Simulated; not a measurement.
Debugging a geometry optimisation of CH₄BI, SMILES BCI (unnamed code through its Python package).

Interactive session:
```pycon
>>> import warnings
>>> import dft as az
>>> import numpy as np
>>> warnings.simplefilter("ignore", az.DeckWarning)
>>> molecule = (
...     az.Crystal.molecule()
...     .atom("B", (-0.7828, 0.1143, -0.4514))
...     .atom("C", (0.5811, 0.0929, 0.2511))
...     .atom("I", (0.8851, -1.8437, 1.0622))
...     .atom("H", (-1.4677, -0.7739, -0.4933))
...     .atom("H", (-1.1807, 1.1559, -0.9948))
...     .atom("H", (0.6191, 0.8647, 1.0646))
...     .atom("H", (1.4072, 0.3218, -0.4842))
... )
>>> calc = molecule.calculation().basis(gaussian="def2-SVP").correlation("mp2").charge(-1)
>>> symbols = [site.symbol for site in molecule.cartesian_sites]
>>> start = np.array([site.position_ang for site in molecule.cartesian_sites], dtype=float)
>>> def progress(event):
...     if event["event"] == "relax_step":
...         row = event["data"]
...         print(f"step {row['step']:3d}  E = {row['lagrangian_ev']:.6f} eV  max force {row['allowed_force_max_ev_ang']:.4f} eV/A")
...
>>> report = calc.relax(force_tolerance=0.02, max_steps=30).session().plan().execute(on_event=progress).report
step   1  E = -9844.386972 eV  max force 2.2513 eV/A
step   2  E = -9844.758136 eV  max force 0.9903 eV/A
step   3  E = -9844.788742 eV  max force 0.4588 eV/A
step   4  E = -9844.793896 eV  max force 0.2064 eV/A
step   5  E = -9844.819026 eV  max force 0.7475 eV/A
step   6  E = -9844.893010 eV  max force 1.0468 eV/A
step   7  E = -9845.116318 eV  max force 1.6243 eV/A
step   8  E = -9845.506317 eV  max force 1.6144 eV/A
step   9  E = -9845.879174 eV  max force 0.9523 eV/A
step  10  E = -9846.040352 eV  max force 0.2970 eV/A
step  11  E = -9846.079543 eV  max force 0.2328 eV/A
step  12  E = -9846.083151 eV  max force 0.3102 eV/A
step  13  E = -9846.092255 eV  max force 0.0554 eV/A
step  14  E = -9846.095517 eV  max force 0.0594 eV/A
step  15  E = -9846.114753 eV  max force 0.2607 eV/A
step  16  E = -9846.180581 eV  max force 0.3495 eV/A
step  17  E = -9846.276868 eV  max force 0.2160 eV/A
step  18  E = -9846.370745 eV  max force 0.2742 eV/A
step  19  E = -9846.391061 eV  max force 0.4459 eV/A
step  20  E = -9846.409088 eV  max force 0.3516 eV/A
step  21  E = -9846.423423 eV  max force 0.0813 eV/A
step  22  E = -9846.424670 eV  max force 0.0213 eV/A
step  23  E = -9846.424686 eV  max force 0.0198 eV/A
>>> end = np.array(report["positions_ang"])
>>> for key in ("converged", "free_energy_ev", "reference_energy_ev", "n_frozen", "n_occupied", "n_virtual"):
...     print(f"{key:22s} {report[key]}")
...
converged              True
free_energy_ev         -9846.424685971495
reference_energy_ev    -9836.998099197615
n_frozen               6
n_occupied             [15, 14]
n_virtual              [53, 54]
>>> print("bond        before    after (A)")
bond        before    after (A)
>>> for i, j in [(0, 1), (0, 3), (0, 4), (1, 2), (1, 5), (1, 6)]:
...     d0, d1 = (np.linalg.norm(xyz[i] - xyz[j]) for xyz in (start, end))
...     print(f"{symbols[i]}{i}-{symbols[j]}{j}".ljust(10), f"{d0:8.4f} {d1:8.4f}")
...
B0-C1        1.5343   1.5707
B0-H3        1.1224   1.2216
B0-H4        1.2404   1.2216
C1-I2        2.1215   3.2325
C1-H5        1.1220   1.0969
C1-H6        1.1294   1.0969
>>> for i, j, k in [(1, 0, 3), (1, 0, 4), (3, 0, 4), (0, 1, 2), (0, 1, 5), (0, 1, 6), (2, 1, 5), (2, 1, 6)]:
...     u, v = end[i] - end[j], end[k] - end[j]
...     print(f"angle {symbols[i]}{i}-{symbols[j]}{j}-{symbols[k]}{k}: {np.degrees(np.arccos(np.clip(u @ v / np.linalg.norm(u) / np.linalg.norm(v), -1, 1))):.2f} deg")
...
angle C1-B0-H3: 115.91 deg
angle C1-B0-H4: 115.91 deg
angle H3-B0-H4: 114.62 deg
angle B0-C1-I2: 47.77 deg
angle B0-C1-H5: 122.80 deg
angle B0-C1-H6: 122.79 deg
angle I2-C1-H5: 107.06 deg
angle I2-C1-H6: 106.95 deg
>>> charges = report["charge_distribution"]
>>> print("dipole moment", round(4.803205 * float(np.linalg.norm(charges["dipole_moment_e_ang"])), 3), "D")
dipole moment 2.949 D
>>> print("Mulliken:", [(s, round(q, 3)) for s, q in zip(symbols, charges["mulliken_charges_e"])])
Mulliken: [('B', 0.047), ('C', -0.15), ('I', -0.589), ('H', -0.144), ('H', -0.144), ('H', -0.009), ('H', -0.009)]
>>> with open("ch4bi_opt.xyz", "w") as handle:
...     handle.write(f"{len(symbols)}\nrelaxed CH4BI\n")
...     handle.writelines(f"{s:2s} {x:11.6f} {y:11.6f} {z:11.6f}\n" for s, (x, y, z) in zip(symbols, end))
...
16
```

The session ran to its end, but the result can't be trusted. Why?

The fault: the net charge is wrong for this system. The cap on steps that the faulty run carried goes too. Mended:

```diff
--- before
+++ after
@@
 
-calc = molecule.calculation().basis(gaussian="def2-SVP").correlation("mp2").charge(-1)
+calc = molecule.calculation().basis(gaussian="def2-SVP").correlation("mp2")
 symbols = [site.symbol for site in molecule.cartesian_sites]
@@
 
-report = calc.relax(force_tolerance=0.02, max_steps=30).session().plan().execute(on_event=progress).report
+report = calc.relax(force_tolerance=0.02).session().plan().execute(on_event=progress).report
 end = np.array(report["positions_ang"])
```

At the Python prompt:
```pycon
[earlier lines as before]
>>> calc = molecule.calculation().basis(gaussian="def2-SVP").correlation("mp2")
>>> symbols = [site.symbol for site in molecule.cartesian_sites]
>>> start = np.array([site.position_ang for site in molecule.cartesian_sites], dtype=float)
>>> def progress(event):
...     if event["event"] == "relax_step":
...         row = event["data"]
...         print(f"step {row['step']:3d}  E = {row['lagrangian_ev']:.6f} eV  max force {row['allowed_force_max_ev_ang']:.4f} eV/A")
...
>>> report = calc.relax(force_tolerance=0.02).session().plan().execute(on_event=progress).report
step   1  E = -9844.976022 eV  max force 2.9343 eV/A
step   2  E = -9845.184704 eV  max force 0.4680 eV/A
step   3  E = -9845.197119 eV  max force 0.5934 eV/A
step   4  E = -9845.208870 eV  max force 0.2476 eV/A
step   5  E = -9845.211889 eV  max force 0.1379 eV/A
step   6  E = -9845.216639 eV  max force 0.0450 eV/A
step   7  E = -9845.208259 eV  max force 0.4943 eV/A
step   8  E = -9845.218847 eV  max force 0.0819 eV/A
step   9  E = -9845.220119 eV  max force 0.2284 eV/A
step  10  E = -9845.221960 eV  max force 0.2252 eV/A
step  11  E = -9845.239298 eV  max force 0.2249 eV/A
step  12  E = -9845.258899 eV  max force 0.6360 eV/A
step  13  E = -9845.291672 eV  max force 0.8841 eV/A
step  14  E = -9845.370999 eV  max force 0.7730 eV/A
step  15  E = -9845.458230 eV  max force 0.4579 eV/A
step  16  E = -9845.433128 eV  max force 1.8226 eV/A
step  17  E = -9845.486072 eV  max force 0.1477 eV/A
step  18  E = -9845.488792 eV  max force 0.0213 eV/A
step  19  E = -9845.488764 eV  max force 0.0249 eV/A
step  20  E = -9845.488843 eV  max force 0.0036 eV/A
>>> end = np.array(report["positions_ang"])
>>> for key in ("converged", "free_energy_ev", "reference_energy_ev", "n_frozen", "n_occupied", "n_virtual"):
...     print(f"{key:22s} {report[key]}")
...
converged              True
free_energy_ev         -9845.488842706689
reference_energy_ev    -9835.919313373084
n_frozen               6
n_occupied             [14, 14]
n_virtual              [54, 54]
>>> print("bond        before    after (A)")
bond        before    after (A)
>>> for i, j in [(0, 1), (0, 3), (0, 4), (1, 2), (1, 5), (1, 6)]:
...     d0, d1 = (np.linalg.norm(xyz[i] - xyz[j]) for xyz in (start, end))
...     print(f"{symbols[i]}{i}-{symbols[j]}{j}".ljust(10), f"{d0:8.4f} {d1:8.4f}")
...
B0-C1        1.5343   1.5575
B0-H3        1.1224   1.2028
B0-H4        1.2404   1.2028
C1-I2        2.1215   2.1988
C1-H5        1.1220   1.0946
C1-H6        1.1294   1.0946
>>> for i, j, k in [(1, 0, 3), (1, 0, 4), (3, 0, 4), (0, 1, 2), (0, 1, 5), (0, 1, 6), (2, 1, 5), (2, 1, 6)]:
...     u, v = end[i] - end[j], end[k] - end[j]
...     print(f"angle {symbols[i]}{i}-{symbols[j]}{j}-{symbols[k]}{k}: {np.degrees(np.arccos(np.clip(u @ v / np.linalg.norm(u) / np.linalg.norm(v), -1, 1))):.2f} deg")
...
angle C1-B0-H3: 119.39 deg
angle C1-B0-H4: 119.39 deg
angle H3-B0-H4: 121.18 deg
angle B0-C1-I2: 85.02 deg
angle B0-C1-H5: 120.07 deg
angle B0-C1-H6: 120.04 deg
angle I2-C1-H5: 106.00 deg
angle I2-C1-H6: 106.01 deg
>>> charges = report["charge_distribution"]
>>> print("dipole moment", round(4.803205 * float(np.linalg.norm(charges["dipole_moment_e_ang"])), 3), "D")
dipole moment 1.358 D
>>> print("Mulliken:", [(s, round(q, 3)) for s, q in zip(symbols, charges["mulliken_charges_e"])])
Mulliken: [('B', 0.117), ('C', -0.262), ('I', 0.003), ('H', -0.036), ('H', -0.036), ('H', 0.107), ('H', 0.107)]
>>> with open("ch4bi_opt.xyz", "w") as handle:
...     handle.write(f"{len(symbols)}\nrelaxed CH4BI\n")
...     handle.writelines(f"{s:2s} {x:11.6f} {y:11.6f} {z:11.6f}\n" for s, (x, y, z) in zip(symbols, end))
...
16
```

It writes `ch4bi_opt.xyz`:
```text
7
relaxed CH4BI
B    -0.774561    0.089430   -0.400188
C     0.713605    0.225316    0.038931
I     0.254144   -1.416633    1.427302
H    -1.056255   -0.641918   -1.312612
H    -1.615097    0.750996    0.149945
H     1.026667    1.068825    0.662254
H     1.512797   -0.144016   -0.611432
```

Total energies depend on the basis set; only differences at equal settings carry meaning. The end point is the stationary point reached from this start; no frequency run checks that it is a minimum, and the basis set is modest. def2 sets replace the cores of elements past krypton by effective core potentials. Hardware and time: 59 s on 1 thread of Arm Neoverse V1, on a shared host, peak memory 0.24 GiB.

(Lines on the test bed's own set-up are left out of the output.)
